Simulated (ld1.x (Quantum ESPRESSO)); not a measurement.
# Probing ld1.x with odd inputs (Xe, TM), part 2 of 2

A potential is built and tested first. Its input is then changed in one place at a time, on purpose and often against sense, to learn how the program reacts.

ld1.x (Quantum ESPRESSO) 7.5; LDA (PZ), scalar-relativistic. Step numbers count through all parts.

**5. Plane-wave convergence, by spherical Bessel functions**

This step uses the generator's waves and projectors in a separate script. Basis: spherical Bessel functions vanishing at 20 bohr, q² up to the cutoff; potential fixed at the reference.

All-electron valence levels (Ry): 5s -2.9098, 5p -1.9732. The lowest levels of each channel (Ry) by cutoff; the last column sums, over occupied levels, occupation times the distance from the level at 400 Ry. A positive value at high cutoff is not a bound level.

```
cutoff (Ry)     s #1       d #1     p #1     f #1  Σ f·Δε (mRy)
          8  -2.7868    -1.5222  -1.9268  -0.3221         431.3
         18  -2.8588    -5.4053  -1.9688  -0.3234         119.6
         35  -2.8993   -84.9172  -1.9725  -0.3235          23.6
         60  -2.9056  -115.3372  -1.9731  -0.3235           8.5
        100  -2.9090  -115.6754  -1.9732  -0.3235           1.6
        120  -2.9095  -115.7712  -1.9732  -0.3235           0.6
        160  -2.9097  -115.8986  -1.9732  -0.3235           0.3
        400  -2.9098  -115.9265  -1.9732  -0.3235           0.0
```

The sum stays within 10 mRy from 60 Ry and within 1 mRy from 120 Ry. The sum leaves out empty levels, which can need more. Ghost test: ghost state, bound below the all-electron valence or empty levels of the same l: d at -1577.3 eV.

**6. Changed on purpose: mesh end rmax=10.0**

Input file Xe.in:

```
 &input
   title='Xe', zed=54., rel=1, dft='PZ', iswitch=3, rmax=10.0,
   config='[Kr] 4d10 5s2 5p4 5d-2',
   nld=3, rlderiv=2.05, eminld=-5.0, emaxld=5.0, deld=0.02
 /
 &inputp
   pseudotype=2, tm=.true., lloc=1,
   nlcc=.true., new_core_ps=.true.,
   file_pseudopw='Xe.UPF', file_wfcaegen='ae.wfc', file_wfcncgen='nc.wfc', file_beta='beta', file_chi='chi'
 /
3
5S  1  0   2.00   0.00  1.45  1.45  0.0
5D  3  2  -2.00  -0.05  1.80  1.80  0.0
5P  2  1   4.00   0.00  1.90  1.90  0.0
 &test
   configts(1)='5s2 5p4'
 /
```

On the command line:

```sh
$ ld1.x < Xe.in > Xe.out
```

The output, Xe.out (without the banner and most projector matrices):

```text
[... the first 63 lines are left out ...]
      Wfc   5D  rcut= 1.797  Using Troullier-Martins method

     ------------------- End of pseudopotential generation -------------------

     [... the all-electron block is printed once more ...]


     Computing logarithmic derivative in   2.04886
     Computing logarithmic derivative in   2.04886
     Computing the partial wave expansion
     R is outside the sphere for l=    0 j= 0.00
       no projector for channel:   1
     R is outside the sphere for l=    2 j= 0.00

     ---------------------- Testing the pseudopotential ----------------------

     Xe
     scalar relativistic calculation

     atomic number is 54.00   valence charge is  8.00
     dft =PZ   lsd =0 sic =0 latt =0  beta=0.20 tr2=1.0E-14
     mesh =1065 r(mesh) =  10.08467 xmin = -7.00 dx = 0.01250

     n l     nl             e AE (Ry)        e PS (Ry)    De AE-PS (Ry)
     1 0     5S   1( 2.00)       -2.90981       -2.90982        0.00001
     2 1     5P   1( 4.00)       -1.97315       -1.97316        0.00001

     eps = 1.0E-15  iter =  6

     Etot =  -14880.178708 Ry,   -7440.089354 Ha, -202455.145118 eV
     Etotps =   -68.972057 Ry,     -34.486029 Ha,    -938.412644 eV

     Ekin =       7.107623 Ry,       3.553811 Ha,      96.704133 eV
     Encl =     -46.371169 Ry,     -23.185585 Ha,    -630.911901 eV
     Ehrt =      16.235900 Ry,       8.117950 Ha,     220.900671 eV
     Ecxc =     -45.535591 Ry,     -22.767796 Ha,    -619.543278 eV
     (Ecc =     -39.871459 Ry,     -19.935730 Ha,    -542.478838 eV)
     Epseu=      -0.408819 Ry,      -0.204410 Ha,      -5.562269 eV

     ---------------------- End of pseudopotential test ----------------------
```

Run time: 0.73 s. Hardware: 1 thread, shared host.

The program runs through. The occupied levels of its test differ from the all-electron ones by at most 0.00001 Ry, against 0.00001 Ry before the change. Levels of the reference alone can't show what the change does to scattering or transferability.

**7. Changed on purpose: energy 0.00 typed for the extra wave 5D**

Input file Xe.in:

```
 &input
   title='Xe', zed=54., rel=1, dft='PZ', iswitch=3,
   config='[Kr] 4d10 5s2 5p4 5d-2',
   nld=3, rlderiv=2.05, eminld=-5.0, emaxld=5.0, deld=0.02
 /
 &inputp
   pseudotype=2, tm=.true., lloc=1,
   nlcc=.true., new_core_ps=.true.,
   file_pseudopw='Xe.UPF', file_wfcaegen='ae.wfc', file_wfcncgen='nc.wfc', file_beta='beta', file_chi='chi'
 /
3
5S  1  0   2.00   0.00  1.45  1.45  0.0
5D  3  2  -2.00   0.00  1.80  1.80  0.0
5P  2  1   4.00   0.00  1.90  1.90  0.0
 &test
   configts(1)='5s2 5p4'
 /
```

On the command line:

```sh
$ ld1.x < Xe.in > Xe.out
```

The output, Xe.out (without the banner and most projector matrices):

```text
     Program LD1 v.7.5
     [... all-electron run as in step 2 ...]


     --------------------- Generating NC pseudopotential ---------------------

      Generating local pot.: lloc=1, matching radius rcloc =   1.9000

      Computing core charge for nlcc:

       r > 1.33 : true rho core
      Core charge pseudized with two Bessel functions
      Integrated core pseudo-charge :  18.15

      Wfc   5S  rcut= 1.435  Using Troullier-Martins method
     Message from routine find_coeff:
     giving up minimization, the error is still        NaN

      Wfc   5D  rcut= 1.797  Using Troullier-Martins method

     0.00000         NaN

       Warning: n=1, l=0 expected 0 nodes, found *
       Setting wfc to zero for this iteration
       (This warning will only be printed once per wavefunction)

     ------------------- End of pseudopotential generation -------------------

     [... all-electron run as in step 2 ...]


     Computing logarithmic derivative in   2.04886

 %%%%%%%%%%%%%%%%%%%%%%%%%%%%%%%%%%%%%%%%%%%%%%%%%%%%%%%%%%%%%%%%%%%%%%%%%%%%%%
     Error in routine run_pseudo (1):
     Errors in PS-KS equation
 %%%%%%%%%%%%%%%%%%%%%%%%%%%%%%%%%%%%%%%%%%%%%%%%%%%%%%%%%%%%%%%%%%%%%%%%%%%%%%

     stopping ...
```

Run time: 0.83 s. Hardware: 1 thread, shared host.

The program stops in the test after the generation: "run_pseudo: Errors in PS-KS equation". 

**8. Changed on purpose: pseudotype changed from 2 to 3**

Input file Xe.in:

```
 &input
   title='Xe', zed=54., rel=1, dft='PZ', iswitch=3,
   config='[Kr] 4d10 5s2 5p4 5d-2',
   nld=3, rlderiv=2.05, eminld=-5.0, emaxld=5.0, deld=0.02
 /
 &inputp
   pseudotype=3, tm=.true., lloc=1,
   nlcc=.true., new_core_ps=.true.,
   file_pseudopw='Xe.UPF', file_wfcaegen='ae.wfc', file_wfcncgen='nc.wfc', file_beta='beta', file_chi='chi'
 /
3
5S  1  0   2.00   0.00  1.45  1.45  0.0
5D  3  2  -2.00  -0.05  1.80  1.80  0.0
5P  2  1   4.00   0.00  1.90  1.90  0.0
 &test
   configts(1)='5s2 5p4'
 /
```

On the command line:

```sh
$ ld1.x < Xe.in > Xe.out
```

What the program wrote to Xe.out (without the banner and most projector matrices):

```text
[... the first 42 lines are left out ...]

     eps = 6.2E-15  iter = 10

     Etot =  -14880.178708 Ry,   -7440.089354 Ha, -202455.145119 eV
     Etotps =   -68.972060 Ry,     -34.486030 Ha,    -938.412684 eV

     Ekin =       7.107622 Ry,       3.553811 Ha,      96.704127 eV
     Encl =     -46.371172 Ry,     -23.185586 Ha,    -630.911937 eV
     Ehrt =      16.235900 Ry,       8.117950 Ha,     220.900675 eV
     Ecxc =     -45.535591 Ry,     -22.767796 Ha,    -619.543280 eV
     (Ecc =     -39.871459 Ry,     -19.935730 Ha,    -542.478839 eV)
     Epseu=      -0.408819 Ry,      -0.204410 Ha,      -5.562269 eV

     ---------------------- End of pseudopotential test ----------------------
```

Wall time 0.8 s (1 thread, shared host).

The program runs through. The occupied levels of its test differ from the all-electron ones by at most 0.00001 Ry, against 0.00001 Ry before the change. Levels of the reference alone can't show what the change does to scattering or transferability.

**9. Changed on purpose: count of waves off by -1**

Input file Xe.in:

```
 &input
   title='Xe', zed=54., rel=1, dft='PZ', iswitch=3,
   config='[Kr] 4d10 5s2 5p4 5d-2',
   nld=3, rlderiv=2.05, eminld=-5.0, emaxld=5.0, deld=0.02
 /
 &inputp
   pseudotype=2, tm=.true., lloc=1,
   nlcc=.true., new_core_ps=.true.,
   file_pseudopw='Xe.UPF', file_wfcaegen='ae.wfc', file_wfcncgen='nc.wfc', file_beta='beta', file_chi='chi'
 /
2
5S  1  0   2.00   0.00  1.45  1.45  0.0
5D  3  2  -2.00  -0.05  1.80  1.80  0.0
5P  2  1   4.00   0.00  1.90  1.90  0.0
 &test
   configts(1)='5s2 5p4'
 /
```

On the command line:

```sh
$ ld1.x < Xe.in > Xe.out
```

Output in Xe.out (without the banner and most projector matrices):

```text
     Program LD1 v.7.5

 %%%%%%%%%%%%%%%%%%%%%%%%%%%%%%%%%%%%%%%%%%%%%%%%%%%%%%%%%%%%%%%%%%%%%%%%%%%%%%
     Error in routine ld1_setup (2):
     mismatch between lloc and l of the wavefunction chosen for local potential
 %%%%%%%%%%%%%%%%%%%%%%%%%%%%%%%%%%%%%%%%%%%%%%%%%%%%%%%%%%%%%%%%%%%%%%%%%%%%%%

     stopping ...
```

Run time: 0.54 s. Hardware: 1 thread, shared host.

The program refuses the input: "ld1_setup: mismatch between lloc and l of the wavefunction chosen for local potential".

**10. How each run ended**

This closing draws on all 2 parts.

The unchanged input:

| quantity | value |
| --- | --- |
| cutoffs for 10 and 1 mRy, occupied levels | 60 Ry and 120 Ry |
| bound ghosts | d at -1577.26 eV |
| largest test error (AE − PS), unpolarised tests | -24 meV, for 5s2 5p2 |
| largest phase difference near zero energy, channels read | 0.063 rad |

| odd change | end |
| --- | --- |
| mesh end rmax=10.0 | ran through |
| energy 0.00 typed for the extra wave 5D | stopped |
| pseudotype changed from 2 to 3 | ran through |
| count of waves off by -1 | refused |

The unchanged input by itself. A bound ghost (d) makes it unfit for use: electrons can fall into a state that the atom doesn't have. The worst unpolarised test, 5s2 5p2, is off by 24 meV on 74.6 eV; by total energies transferability rates as good. Atomic tests can pass in spite of a ghost, since they solve only for the levels asked. It counts as of middling hardness, with 60 Ry needed at the looser tolerance. The slowest occupied level is 5s: taken alone it needs 90 Ry to come within 1 mRy, against 35 Ry for 5p. Of the channels read, s scatters worst near zero energy, by up to 0.06 rad.

2 of the 4 changed inputs ran to the end; their files were not put through the further tests.
